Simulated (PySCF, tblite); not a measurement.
# C4H8Se2: geometry, infrared bands and NMR shifts

Aim: predict the infrared bands and NMR shifts of C4H8Se2 (`CC1([SeH])C[Se]C1`).

Computed with tblite 0.8.0 and PySCF 2.14.0, with density-fitted response routines of our own, on a single molecule in the gas phase. Atoms count from 0, in the outputs and in this text.

### Step 1. Starting geometry

14 atoms, charge 0, multiplicity 1; geometry from: force field or distance geometry start.

Bonds of the start (Å): C0–C1 1.51, C1–Se2 1.91, C1–C3 1.52, C3–Se4 1.94, Se4–C5 1.95, C5–C1 1.50, C0–H6 1.13, C0–H7 1.12, C0–H8 1.11, Se2–H9 1.52, C3–H10 1.10, C3–H11 1.09, C5–H12 1.11, C5–H13 1.11.

### Step 2. Geometry optimisation with GFN2-xTB

What the job is given:

```
{"job": {"kind": "relax", "xc": "GFN2-xTB", "basis": "xTB"}, "charge": 0, "multiplicity": 1}
C     -1.310900     0.622300     0.177200
C      0.086400     0.161400    -0.169200
Se     1.077100     1.544700    -1.040900
C      0.147200    -1.125200    -0.976300
Se    -0.426300    -2.050000     0.626300
C      0.706900    -0.507000     1.017400
H     -1.564300     1.461900    -0.532400
H     -1.372500     1.039700     1.211200
H     -2.072400    -0.161800    -0.022600
H      2.046200     2.298200    -0.150800
H     -0.628800    -1.098300    -1.752200
H      1.161800    -1.334000    -1.328800
H      0.383300    -0.029100     1.968900
H      1.765400    -0.823200     0.950000
```

Launch:

```bash
$ OMP_NUM_THREADS=1 python probes_run.py task.json out
```

This one command runs all jobs of the session in turn.

**Question.** This job is followed by: GFN2-xTB harmonic vibrations, gas phase; GIAO PBE0/pcSseg-1 NMR shielding, non-relativistic, gas phase. What will the session give for the following? strongest single infrared mode (GFN2-xTB); zero-point energy (GFN2-xTB); ¹³C shifts against TMS (PBE0/pcSseg-1, means over atoms taken as alike); ¹H shifts against TMS (PBE0/pcSseg-1, means over atoms taken as alike); ⁷⁷Se shifts against Me2Se (PBE0/pcSseg-1).

The runs gave:

```
                                                               quantity                       value
                              strongest single infrared mode (GFN2-xTB)       2056 cm⁻¹, 361 km/mol
                                           zero-point energy (GFN2-xTB)               65.4 kcal/mol
¹³C shifts against TMS (PBE0/pcSseg-1, means over atoms taken as alike)        59.6, 43.7, 34.7 ppm
 ¹H shifts against TMS (PBE0/pcSseg-1, means over atoms taken as alike)  4.33, 2.80, 2.75, 2.24 ppm
                              ⁷⁷Se shifts against Me2Se (PBE0/pcSseg-1)                288, 217 ppm
```

What this shows: Relaxing lowered the energy by 1.057 eV in 100 steps; the close pair that moved most is C1–Se2, from 1.912 to 2.024 Å. All 36 modes are real, so the xTB geometry is a minimum. The strongest single mode, at 2056 cm⁻¹, moves mainly H9. Unscaled tight-binding wavenumbers are off by several per cent, some by more. Its intensities can rank the bands wrongly. Spin-orbit coupling is left out, which matters for shieldings and couplings at and beside the heavy atoms.

Wall times with 14 atoms in the input: PBE0/pcSseg-1 NMR shielding in PySCF, 94 s, on one thread of Intel Xeon at 2.5 GHz. Each time covers all that its run computed. The hosts were shared, so the times are rough.
